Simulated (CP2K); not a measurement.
# C2H7FOSn (SMILES [CH3][Sn]([CH3])([OH])[F]): a first try and a second

Aim: energy and gradient of C2H7FOSn at MNDO.

The results are computed with CP2K 2026.2.

**1. Starting point**

The species is C2H7FOSn (12 atoms), typed as a singlet with charge 0. As SMILES, `[CH3][Sn]([CH3])([OH])[F]`. Geometry: a rough force-field guess.

Bond lengths: C1–Sn2 2.084 Å, Sn2–C3 2.121 Å, Sn2–O4 1.980 Å, Sn2–F5 1.944 Å, C1–H6 1.135 Å, C1–H7 1.149 Å, C1–H8 1.064 Å, C3–H9 1.132 Å, C3–H10 1.094 Å, C3–H11 1.138 Å, O4–H12 0.939 Å. Some angles: C1–Sn2–C3 107.8°, C1–Sn2–O4 111.9°, C1–Sn2–F5 110.6°, C3–Sn2–O4 109.0°, C3–Sn2–F5 110.3°, O4–Sn2–F5 107.3°, Sn2–C1–H6 112.3°, Sn2–C1–H7 109.5°, Sn2–C1–H8 112.3°, Sn2–C3–H9 111.0°.

**2. The input as first written**

molecule.inp

```
&force_eval
  method QUICKSTEP
  &dft
    charge 1
    &qs
      method MNDO
      eps_default 1.0E-10
      &se
        &coulomb
          cutoff [angstrom] 50
          rc_range [angstrom] 0
        &end coulomb
        &exchange
          cutoff [angstrom] 50
          rc_range [angstrom] 0
        &end exchange
      &end se
    &end qs
    &poisson
      periodic NONE
      poisson_solver ANALYTIC
    &end poisson
    &scf
      scf_guess ATOMIC
      eps_scf 1.0E-06
      max_scf 150
      &diagonalization
        algorithm STANDARD
      &end diagonalization
      &mixing
        method DIRECT_P_MIXING
        alpha 0.4
      &end mixing
    &end scf
    &print
      &moments
        periodic F
        reference COM
        max_moment 1
      &end moments
      &mo ON
        energies T
        occupation_numbers T
        ndigits 6
        &each
          qs_scf 0
        &end each
        add_last NUMERIC
      &end mo
      &hirshfeld OFF
      &end hirshfeld
    &end print
  &end dft
  &subsys
    &cell
      abc 12.4 11.7 12.3
      periodic NONE
    &end cell
    &coord
      C      4.652050     6.652200     6.102650
      Sn     6.621850     6.101400     5.700950
      C      7.308550     4.923700     7.325450
      O      6.766250     5.044100     4.033350
      F      7.741850     7.676100     5.487150
      H      4.567550     7.310300     7.023550
      H      4.255450     7.311100     5.248650
      H      4.008650     5.810700     6.197850
      H      8.391350     4.628000     7.182550
      H      6.704150     4.023900     7.474850
      H      7.293350     5.522500     8.292650
      H      7.644950     4.714800     4.007350
    &end coord
  &end subsys
  &print
    &forces ON
    &end forces
  &end print
&end force_eval

&global
  project molecule
  run_type ENERGY_FORCE
  print_level MEDIUM
&end global
```

Started as:

```
OMP_NUM_THREADS=1 cp2k.psmp -i molecule.inp -o molecule.out
```

The program printed:

```text
CP2K| version string:                                       CP2K version 2026.2
 CP2K| Input file name                                              molecule.inp

[... 33 lines left out ...]
 SEMIEMPIRICAL|                            Exchange Integral cutoff/taper values
 SEMIEMPIRICAL| Cutoff [a.u.]                                             94.486
 SEMIEMPIRICAL| Taper  [a.u.]                                             94.486
 SEMIEMPIRICAL| Range  [a.u.]                                              0.000

 *******************************************************************************
 *   ___                                                                       *
 *  /   \                                                                      *
 * [ABORT]                                                                     *
 *  \___/            Use the LSD option for an odd number of electrons         *
 *    |                                                                        *
 *  O/|                                                                        *
 * /| |                                                                        *
 * / \                                                   qs_environment.F:2033 *
 *******************************************************************************

 ===== Routine Calling Stack =====

            2 qs_init_subsys
            1 CP2K

Program received signal SIGABRT: Process abort signal.
```

Run time: 0.34 s. Hardware: 1 thread of Arm Neoverse N1, shared host; peak memory 0.13 GiB.

**3. Reading the log**

The program refused the input.

The log says `\___/            Use the LSD option for an odd number of electrons`. Cause: the electron count doesn't fit the spin or reference typed: an even count needs an odd multiplicity, an odd count an even one. To mend it: charge 0 in place of 1.

**4. The mended input**

qs.inp

```
&GLOBAL
  PROJECT qs
  RUN_TYPE ENERGY_FORCE
  PRINT_LEVEL MEDIUM
&END GLOBAL

&FORCE_EVAL
  METHOD Quickstep
  &DFT
    CHARGE 0
    MULTIPLICITY 1
    ! Quickstep
    &QS
      METHOD MNDO
      EPS_DEFAULT 1.0E-10
      &SE
        &COULOMB
          CUTOFF [angstrom] 50
          RC_RANGE [angstrom] 0
        &END COULOMB
        &EXCHANGE
          CUTOFF [angstrom] 50
          RC_RANGE [angstrom] 0
        &END EXCHANGE
      &END SE
    &END QS
    ! no periodic images
    &POISSON
      PERIODIC NONE
      POISSON_SOLVER ANALYTIC
    &END POISSON
    ! SCF settings
    &SCF
      SCF_GUESS ATOMIC
      EPS_SCF 1.0E-06
      MAX_SCF 150
      &DIAGONALIZATION
        ALGORITHM STANDARD
      &END DIAGONALIZATION
      &MIXING
        METHOD DIRECT_P_MIXING
        ALPHA 0.4
      &END MIXING
    &END SCF
    &PRINT
      &MOMENTS
        PERIODIC F
        REFERENCE COM
        MAX_MOMENT 1
      &END MOMENTS
      &MO ON
        ENERGIES T
        OCCUPATION_NUMBERS T
        NDIGITS 6
        &EACH
          QS_SCF 0
        &END EACH
        ADD_LAST NUMERIC
      &END MO
      &HIRSHFELD OFF
      &END HIRSHFELD
    &END PRINT
  &END DFT
  &SUBSYS
    ! box in angstrom
    &CELL
      ABC [angstrom] 12.4 11.7 12.3
      PERIODIC NONE
    &END CELL
    &COORD
      C      4.652050     6.652200     6.102650
      Sn     6.621850     6.101400     5.700950
      C      7.308550     4.923700     7.325450
      O      6.766250     5.044100     4.033350
      F      7.741850     7.676100     5.487150
      H      4.567550     7.310300     7.023550
      H      4.255450     7.311100     5.248650
      H      4.008650     5.810700     6.197850
      H      8.391350     4.628000     7.182550
      H      6.704150     4.023900     7.474850
      H      7.293350     5.522500     8.292650
      H      7.644950     4.714800     4.007350
    &END COORD
  &END SUBSYS
  &PRINT
    &FORCES ON
    &END FORCES
  &END PRINT
&END FORCE_EVAL
```

Started as:

```
OMP_NUM_THREADS=1 cp2k.psmp -i qs.inp > qs.out 2>&1
```

The program printed:

```text
CP2K| version string:                                       CP2K version 2026.2
 CP2K| Input file name                                                    qs.inp

[... 201 lines left out ...]
  *** SCF run converged in    18 steps ***
[... 9 lines left out ...]
  Heat of formation [kcal/mol]:                               -77.32523925938803
[... 23 lines left out ...]
 SE_DIPOLE| Moment [a.u.]           0.43989657       0.77566433      -0.88754645
[... 1 line left out ...]
 SE_DIPOLE| Derivative [a.u.]       0.00000000       0.00000000       0.00000000
[... 43 lines left out ...]
 -------------------------------------------------------------------------------
```

Wall time 0.44 s (1 thread of Arm Neoverse N1, shared host); peak memory 0.14 GiB.

**5. Results**

Level: MNDO.

| quantity | value |
| --- | --- |
| total energy | -46.00074 Eh |
| dipole moment | 3.20 D |
| HOMO energy | -11.21 eV |
| heat of formation | -77.3 kcal/mol |
| largest force on an atom | 3.322 eV/Å |

What this shows: Mulliken charges run from -0.44 on F5 to +0.65 on Sn2. The largest force is 3.32 eV/Å: the shape isn't a stationary point for this species at this level.
